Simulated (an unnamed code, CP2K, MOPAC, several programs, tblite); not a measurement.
Energy against volume for Ca2SeO as one 4-atom ordering (R-3m) on the rocksalt lattice, at fixed shape and fractional coordinates, computed by several methods (PBE and r2SCAN, where shown, with plane waves in the unnamed code); the cell shown is that of r2SCAN. With free coordinates or axes held, a curve is too stiff, and on another method's shape its minimum isn't the method's own volume. Space group R-3m (No. 166), trigonal; conventional cell a = 3.769 Å, c = 18.876 Å, 19.35 Å³ an atom. O has 6 Ca at 2.54 Å; Se has 6 Ca at 2.85 Å; Ca has 3 O at 2.54 Å and 3 Se at 2.85 Å. No spin polarisation. The prototype was imposed, so other structures may be more stable. Energies count from each curve's lowest point; fits are third-order Birch-Murnaghan.

```xyz
4
Lattice="1.8846 1.0881 6.2920 -1.8846 1.0881 6.2920 0.0000 -2.1762 6.2920" Properties=species:S:1:pos:R:3 pbc="T T T"
O     1.8846    1.0881    6.2920
Se    0.0000    0.0000    9.4380
Ca    0.0000    0.0000    4.9828
Ca    0.0000    0.0000   13.8933
```

GFN2-xTB (tblite), on the shape of the cell shown, as a cluster of 108 atoms at the zone centre:

| V (Å³/atom) | E (meV/atom) |
| --- | --- |
| 17.032 | 0.00 |
| 18.193 | 2.33 |
| 19.354 | 21.78 |
| 20.515 | 51.95 |
| 21.677 | 88.93 |

This method gives a far smaller gap than DFT in a full basis, or none.
The lowest point is an end point, so the minimum isn't bracketed.

Problem. PBE/DZVP (CP2K), on the shape of the cell shown, gives
```csv
V (Å³/atom),E (meV/atom)
17.032,115.70
18.193,36.70
19.354,1.83
20.515,0.00
21.677,22.56
```
What equilibrium volume and bulk modulus follow?

Solution. V₀ = 20.00 Å³ an atom and B₀ = 66 GPa.

PM7 (MOPAC), on the shape of the cell shown, as a cluster of 108 atoms at the zone centre:
```csv
V (Å³/atom),E (meV/atom)
17.032,1486.60
18.193,981.64
19.354,563.55
20.515,242.11
21.677,0.00
```
The lowest point is an end point, so the minimum isn't bracketed.

Problem. r2SCAN, on the shape of its own relaxed cell, gives
```tsv
V (Å³/atom)	E (meV/atom)
18.193	17.95
18.773	4.27
19.354	0.00
19.935	3.78
20.515	14.44
```
What equilibrium volume and bulk modulus follow?

Solution. V₀ = 19.36 Å³ an atom and B₀ = 74 GPa.

PBE/SZV (CP2K), on the shape of the cell shown:
```
V (Å³/atom)  E (meV/atom)
     17.032        511.46
     18.193        300.39
     19.354        155.59
     20.515         60.03
     21.677          0.00
```
The lowest point is an end point, so the minimum isn't bracketed.

The runs are scalar-relativistic, without spin-orbit coupling.

Wall times, where recorded: r2SCAN single point in the unnamed code (5 runs, 4 atoms), 4.8 to 5.5 s each on 2 threads. They ran on Arm Neoverse V2. The times give a sense of scale. The hosts were shared, and the unnamed code was a development build.
